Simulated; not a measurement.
# AlH9O3Si3: molecular dynamics, part 2 of 2

The plan is to follow the molecule's vibrations and see whether its bonds hold. The start is relaxed first. Runs: 150 steps of 0.5 fs under a Langevin thermostat at 300 K; 150 steps of 0.5 fs under a Nosé-Hoover thermostat at 700 K.

RKS PBE0-D4/STO-3G. Earlier steps stand in the parts before.

## 8. Run 2

150 steps of 0.5 fs under a Nosé-Hoover thermostat at 700 K, starting from the last frame of an earlier run, with new velocities.

File input.yaml:

```yaml
crystal:
  periodic: [false, false, false]
  atoms:
    - { symbol: Al, position_ang: [-0.51231, -0.902487, 0.151021] }
    - { symbol: O, position_ang: [0.197504, -0.71041, 1.662626] }
    - { symbol: Si, position_ang: [-0.714702, -0.454309, 2.995983] }
    - { symbol: H, position_ang: [-1.547836, -1.531022, 3.415984] }
    - { symbol: H, position_ang: [0.253067, -0.082218, 4.015046] }
    - { symbol: H, position_ang: [-1.570256, 0.733369, 2.909665] }
    - { symbol: O, position_ang: [0.409693, -1.245208, -1.153799] }
    - { symbol: Si, position_ang: [2.096516, -1.32043, -1.067481] }
    - { symbol: H, position_ang: [2.426763, -2.428751, -0.235958] }
    - { symbol: H, position_ang: [2.708836, -1.521372, -2.280964] }
    - { symbol: H, position_ang: [2.577402, -0.067954, -0.546629] }
    - { symbol: O, position_ang: [-2.154164, -0.729801, 0.07296] }
    - { symbol: Si, position_ang: [-2.941437, -0.945322, -1.416666] }
    - { symbol: H, position_ang: [-2.801008, -2.252992, -2.00291] }
    - { symbol: H, position_ang: [-4.318848, -0.649688, -1.105202] }
    - { symbol: H, position_ang: [-2.684087, -0.017322, -2.494198] }
basis:
  gaussian: { orbitals: STO-3G }
hamiltonian:
  xc: pbe0
  dispersion: d4
md:
  timestep: 0.5
  n_steps: 150
  ensemble: nvt_nose_hoover
  temperature: 700.0
  initial_velocities: maxwell_boltzmann
  seed: 310909
  nose_hoover: { tau: 50.0, chain_length: 3 }
```

On the command line:

```bash
$ dft run input.yaml --threads 1 --pin off --max-ram 2048MiB --backend cpu --events-out ev --progress --plain --runs-dir out
```

The program printed, cut to the lines that bear on the results:

```text
Warning: RAYON_NUM_THREADS=1 ignored (pool sized by the plan → 1); use --threads N
[...]
Functional definition: PBE0
[...]
818 factors; integrals over basis functions are off by at most 1.6e-5 eV
[...]
mean field -36064.44781168 eV, -1325.3440117184 hartree, gradient 2.1e-5 eV, S^2 0.000000; 0 other end points of the search recorded, 0 dependent functions left out
[...]
reference -36064.44783480 eV, -1325.3440125682 hartree; 44, 44 occupied and 16, 16 virtual orbitals, 818 factors
md step     0: t =     0.00 fs  T =   700.0 K  F+E_penalty+E_count = -36064.82569007 eV  E_kin = 1.266748 eV  conserved = -36063.55894208 eV  (23 SCF iters)
[...]
md step    18: t =     9.00 fs  T =   457.6 K  F+E_penalty+E_count = -36064.37900523 eV  E_kin = 0.828119 eV  conserved = -36063.55618701 eV  (24 SCF iters, 3 dispersion substeps)
[...]
md step    36: t =    18.00 fs  T =   532.6 K  F+E_penalty+E_count = -36064.49224967 eV  E_kin = 0.963817 eV  conserved = -36063.55720465 eV  (28 SCF iters, 3 dispersion substeps)
[...]
md step    54: t =    27.00 fs  T =   546.8 K  F+E_penalty+E_count = -36064.47989709 eV  E_kin = 0.989540 eV  conserved = -36063.55723117 eV  (28 SCF iters, 3 dispersion substeps)
[...]
md step    72: t =    36.00 fs  T =   428.0 K  F+E_penalty+E_count = -36064.20855210 eV  E_kin = 0.774469 eV  conserved = -36063.55621864 eV  (27 SCF iters, 3 dispersion substeps)
md step    73: t =    36.50 fs  T =   462.6 K  F+E_penalty+E_count = -36064.26878297 eV  E_kin = 0.837137 eV  conserved = -36063.55723338 eV  (24 SCF iters, 3 dispersion substeps)
```

## 9. The log goes on: dynamics from the last frame of an earlier run

Output, continued, cut to the lines that bear on the results:

```text
md step    74: t =    37.00 fs  T =   496.9 K  F+E_penalty+E_count = -36064.32791294 eV  E_kin = 0.899209 eV  conserved = -36063.55808589 eV  (27 SCF iters, 3 dispersion substeps)
[...]
md step    93: t =    46.50 fs  T =   603.1 K  F+E_penalty+E_count = -36064.41970332 eV  E_kin = 1.091453 eV  conserved = -36063.55636741 eV  (27 SCF iters, 3 dispersion substeps)
[...]
md step   112: t =    56.00 fs  T =   619.7 K  F+E_penalty+E_count = -36064.33747943 eV  E_kin = 1.121522 eV  conserved = -36063.55701685 eV  (28 SCF iters, 3 dispersion substeps)
[...]
md step   131: t =    65.50 fs  T =   566.4 K  F+E_penalty+E_count = -36064.10654668 eV  E_kin = 1.025036 eV  conserved = -36063.55457301 eV  (24 SCF iters, 3 dispersion substeps)
[...]
Atom 6 at     0.482380    -1.531540    -1.060107 Å, force    -0.716778    -0.716893    -0.517361 eV/Å
Atom 7 at     2.108876    -1.251741    -0.843591 Å, force    -0.379013     2.091770     1.732229 eV/Å
Atom 8 at     2.648412    -1.619006     0.451212 Å, force    -0.010030    -0.361359    -0.090360 eV/Å
Atom 9 at     2.935314    -1.776561    -1.833331 Å, force     0.623136    -0.758085    -1.209884 eV/Å
Atom 10 at     2.218751     0.206053    -0.853099 Å, force     0.446611    -0.230992    -0.198757 eV/Å
Atom 11 at    -2.254764    -1.116064    -0.076929 Å, force     0.236554     0.180441    -0.458226 eV/Å
Atom 12 at    -3.134881    -0.678779    -1.490475 Å, force     1.068545    -0.901749     2.106277 eV/Å
Atom 13 at    -3.011500    -1.495414    -2.629998 Å, force     0.480331    -0.813231    -0.838951 eV/Å
Atom 14 at    -4.514758    -0.810487    -1.148584 Å, force    -0.489567     0.413245     0.217715 eV/Å
Atom 15 at    -2.711827     0.606772    -1.877082 Å, force    -0.088727     1.219057    -0.374786 eV/Å
Dipole moment:    -0.159487     0.088183     0.097579 e Å
```

It took 14 min on 1 thread of Intel Xeon Platinum 8259CL at 2.50GHz (Skylake/Cascade Lake), shared host; peak memory 0.2 GiB.

## 10. Frames and traces

One step in 6; energies are changes from step 0:

| time (fs) | T (K) | potential energy change (meV/atom) | conserved energy change (meV/atom) |
| --- | --- | --- | --- |
| 0.0 | 700 | 0.0 | 0.00 |
| 3.0 | 525 | 20.0 | 0.17 |
| 6.0 | 484 | 24.6 | 0.10 |
| 9.0 | 458 | 27.9 | 0.17 |
| 12.0 | 597 | 12.4 | 0.04 |
| 15.0 | 569 | 16.1 | 0.13 |
| 18.0 | 533 | 20.8 | 0.11 |
| 21.0 | 458 | 30.0 | 0.13 |
| 24.0 | 504 | 25.3 | 0.09 |
| 27.0 | 547 | 21.6 | 0.11 |
| 30.0 | 519 | 25.8 | 0.13 |
| 33.0 | 498 | 29.4 | 0.06 |
| 36.0 | 428 | 38.6 | 0.17 |
| 39.0 | 524 | 29.2 | 0.08 |
| 42.0 | 529 | 30.4 | 0.19 |
| 45.0 | 683 | 15.0 | 0.02 |
| 48.0 | 556 | 31.8 | 0.25 |
| 51.0 | 646 | 23.9 | 0.03 |
| 54.0 | 490 | 43.8 | 0.28 |
| 57.0 | 680 | 24.6 | 0.06 |
| 60.0 | 611 | 35.2 | 0.26 |
| 63.0 | 715 | 25.8 | 0.04 |
| 66.0 | 540 | 48.3 | 0.31 |
| 69.0 | 673 | 35.3 | 0.13 |
| 72.0 | 680 | 37.1 | 0.26 |
| 75.0 | 803 | 25.3 | 0.07 |

time (fs), T (K) and a bar:
```
      0.0        700 ######################
      3.5        495 #####
      6.5        492 #####
     10.0        471 ###
     13.0        629 ################
     16.5        523 ########
     19.5        529 ########
     23.0        437 #
     26.0        577 ############
     29.5        506 ######
     32.5        528 ########
     36.0        428 
     39.0        524 ########
     42.5        567 ###########
     45.5        666 ###################
     49.0        600 ##############
     52.0        580 ############
     55.5        579 ############
     58.5        671 ###################
     62.0        682 ####################
     65.0        605 ##############
     68.5        638 #################
     71.5        692 #####################
     75.0        803 ##############################
```

## 11. Positions and forces

Positions (Å) and forces (eV/Å):

```xyz
16
time_fs=12.5 T=619 dE=0.1593
Al   -0.528   -0.981    0.117   -0.155    0.118   -0.458
O     0.202   -0.659    1.561   -0.581    0.113    2.725
Si   -0.718   -0.441    3.068    1.447    0.754   -3.075
H    -1.228   -1.671    3.583   -0.264   -0.411    0.216
H     0.316    0.094    3.912   -0.189    0.076    0.521
H    -1.788    0.544    2.845    0.297   -0.443    0.355
O     0.419   -1.303   -1.248    0.394    0.373    0.573
Si    2.119   -1.293   -1.015   -1.683    0.228    1.449
H     2.533   -2.259   -0.051    0.122   -0.677    0.228
H     2.510   -1.649   -2.281    1.294   -0.439   -1.891
H     2.778   -0.106   -0.524   -0.227    0.460   -0.312
O    -2.179   -0.756    0.037    0.627    0.268    1.487
Si   -2.955   -0.888   -1.392   -0.916   -0.358   -0.835
H    -2.697   -2.201   -1.911   -0.020   -0.274   -0.586
H    -4.374   -0.813   -1.124   -0.052    0.186   -0.172
H    -2.548    0.131   -2.333   -0.095    0.026   -0.224
16
time_fs=25.0 T=564 dE=0.3020
Al   -0.537   -1.047    0.090    1.617    0.720    0.808
O     0.162   -0.607    1.621    0.370   -0.222   -2.168
Si   -0.657   -0.425    3.047   -1.758   -0.336    0.848
H    -0.883   -1.715    3.618   -0.058   -0.668    0.114
H    -0.019    0.263    4.134    0.723    0.442   -0.354
H    -2.005    0.150    3.014    0.423    0.058   -0.406
O     0.467   -1.339   -1.316   -1.449    0.086    1.622
Si    2.119   -1.289   -0.971   -0.266    0.812    0.334
H     2.595   -2.232   -0.010   -0.019   -0.034    0.824
H     2.813   -1.653   -2.102    0.761   -0.702   -1.924
H     2.571    0.072   -0.793   -0.017    0.039    0.666
O    -2.187   -0.767    0.089   -0.844   -0.365   -0.748
Si   -3.006   -0.853   -1.416    0.732   -0.058    0.461
H    -2.713   -2.028   -2.177    0.103   -0.609   -0.033
H    -4.437   -0.822   -1.262   -0.066    0.274    0.205
H    -2.493    0.197   -2.243   -0.253    0.564   -0.250
16
time_fs=37.5 T=523 dE=0.4537
Al   -0.493   -1.075    0.103   -2.695    0.931    0.595
O     0.145   -0.569    1.551    0.371   -0.156    0.435
Si   -0.636   -0.446    3.054   -0.132    0.410   -2.446
H    -0.538   -1.753    3.631   -0.062   -0.212    0.795
H     0.103    0.622    3.667   -0.042   -0.039    0.771
H    -2.040   -0.054    2.867    0.389   -0.176    0.456
O     0.427   -1.371   -1.262    1.493   -0.532   -0.620
Si    2.146   -1.283   -0.958   -3.281    1.400    2.308
H     2.428   -1.907    0.299    0.428   -0.816    0.068
H     2.914   -1.740   -2.006    1.063   -0.593   -1.539
H     2.327    0.092   -0.562    0.655    0.348   -0.607
O    -2.234   -0.810    0.090    1.339   -0.600   -1.156
Si   -3.028   -0.818   -1.445   -0.021    0.798    1.891
H    -2.758   -1.963   -2.246    0.038   -0.526   -0.453
H    -4.432   -0.648   -1.168   -0.237   -0.617    0.093
H    -2.816    0.388   -2.172    0.694    0.380   -0.591
16
time_fs=50.0 T=651 dE=0.3595
Al   -0.560   -1.065    0.122    1.252   -0.200   -1.606
O     0.173   -0.539    1.509    0.182   -0.476    0.984
Si   -0.599   -0.471    3.004   -0.314    1.687    0.569
H    -0.302   -1.395    4.041    0.209   -1.366   -0.159
H    -0.017    0.678    3.655   -0.210    0.459   -0.231
H    -2.063   -0.303    3.028    0.575   -0.151   -0.364
O     0.469   -1.439   -1.215   -1.248    0.495    0.924
Si    2.107   -1.246   -0.900    0.257    0.238    0.698
H     2.531   -2.023    0.238    0.051    0.213    0.424
H     2.805   -1.807   -1.951    0.734   -0.924   -1.599
H     2.670    0.092   -0.889   -0.469    0.133    0.475
O    -2.189   -0.904   -0.005   -0.651    0.172    0.133
Si   -3.045   -0.756   -1.431    0.091   -1.401    0.612
H    -2.848   -1.862   -2.295    0.396   -0.698   -0.567
H    -4.401   -0.958   -1.031   -0.672    0.764   -0.068
H    -2.668    0.363   -2.212   -0.184    1.056   -0.224
16
time_fs=62.5 T=705 dE=0.4248
Al   -0.577   -1.053    0.086    0.569    1.160    2.930
O     0.224   -0.546    1.526   -0.304   -0.203   -2.145
Si   -0.545   -0.450    2.994   -2.031   -0.562   -0.781
H    -0.005   -1.572    3.705    0.198    0.120    0.983
H    -0.462    0.886    3.529    0.427   -0.040    0.454
H    -2.007   -0.716    2.862    0.862    0.167    0.254
O     0.446   -1.478   -1.107    1.103   -0.095   -0.938
Si    2.105   -1.234   -0.856   -0.917    0.383    0.800
H     2.656   -1.867    0.327   -0.087    0.079    0.018
H     2.541   -1.920   -1.970    1.428   -0.748   -1.517
H     2.540    0.158   -0.890   -0.178   -0.229    0.018
O    -2.197   -1.000   -0.098   -0.229   -0.263    1.728
Si   -3.074   -0.735   -1.430   -0.722    0.906   -0.452
H    -2.756   -1.721   -2.389   -0.184   -0.682   -0.949
H    -4.462   -0.579   -1.140   -0.597   -0.742    0.257
H    -2.844    0.561   -1.950    0.662    0.750   -0.661
16
time_fs=75.0 T=803 dE=0.4051
Al   -0.563   -0.999    0.144   -2.232   -1.052   -3.339
O     0.266   -0.558    1.442    0.487    1.327    3.989
Si   -0.522   -0.454    2.981    0.202   -0.998   -0.871
H     0.287   -1.210    3.909   -0.103   -0.308   -0.028
H    -0.557    0.841    3.619   -0.259    0.340   -0.479
H    -1.869   -1.074    2.854    0.734    0.569    0.360
O     0.482   -1.532   -1.060   -0.717   -0.717   -0.517
Si    2.109   -1.252   -0.844   -0.379    2.092    1.732
H     2.648   -1.619    0.451   -0.010   -0.361   -0.090
H     2.935   -1.777   -1.833    0.623   -0.758   -1.210
H     2.219    0.206   -0.853    0.447   -0.231   -0.199
O    -2.255   -1.116   -0.077    0.237    0.180   -0.458
Si   -3.135   -0.679   -1.490    1.069   -0.902    2.106
H    -3.011   -1.495   -2.630    0.480   -0.813   -0.839
H    -4.515   -0.810   -1.149   -0.490    0.413    0.218
H    -2.712    0.607   -1.877   -0.089    1.219   -0.375
```

On run 2: Against a set 700 K the second half averages 618 K with a spread of 77 K. The conserved energy strays from its start by at most 0.32 meV/atom, 0.5 % of the mean kinetic energy, which is good for a step of 0.5 fs. The bonding pattern survives the run.

## 12. Summary of results

The summary covers parts 1 to 2.

```
                                     quantity                                    value
                      relaxation of the start                 28 moves, 1.083 eV lower
                                run 1: length                      150 steps of 0.5 fs
      run 1: temperature, first and last step                            281 and 250 K
              run 1: temperature, second half            mean 303 K, from 152 to 465 K
         run 1: potential energy, second half  +25 meV/atom from this run's first step
                run 1: bonds formed or broken                                        0
                                run 2: length                      150 steps of 0.5 fs
      run 2: temperature, first and last step                            700 and 803 K
              run 2: temperature, second half            mean 618 K, from 479 to 803 K
         run 2: potential energy, second half  +31 meV/atom from this run's first step
run 2: largest change of the conserved energy                            0.32 meV/atom
                run 2: bonds formed or broken                                        0
```

What this shows: Mean temperatures of the second halves: 303 K, 618 K. No bond formed or broke in any run. 75 fs on 16 atoms is far too short and small for converged averages. The nuclei move classically, without zero-point motion, which matters most for hydrogen. The basis is very small, so the numbers are rough.
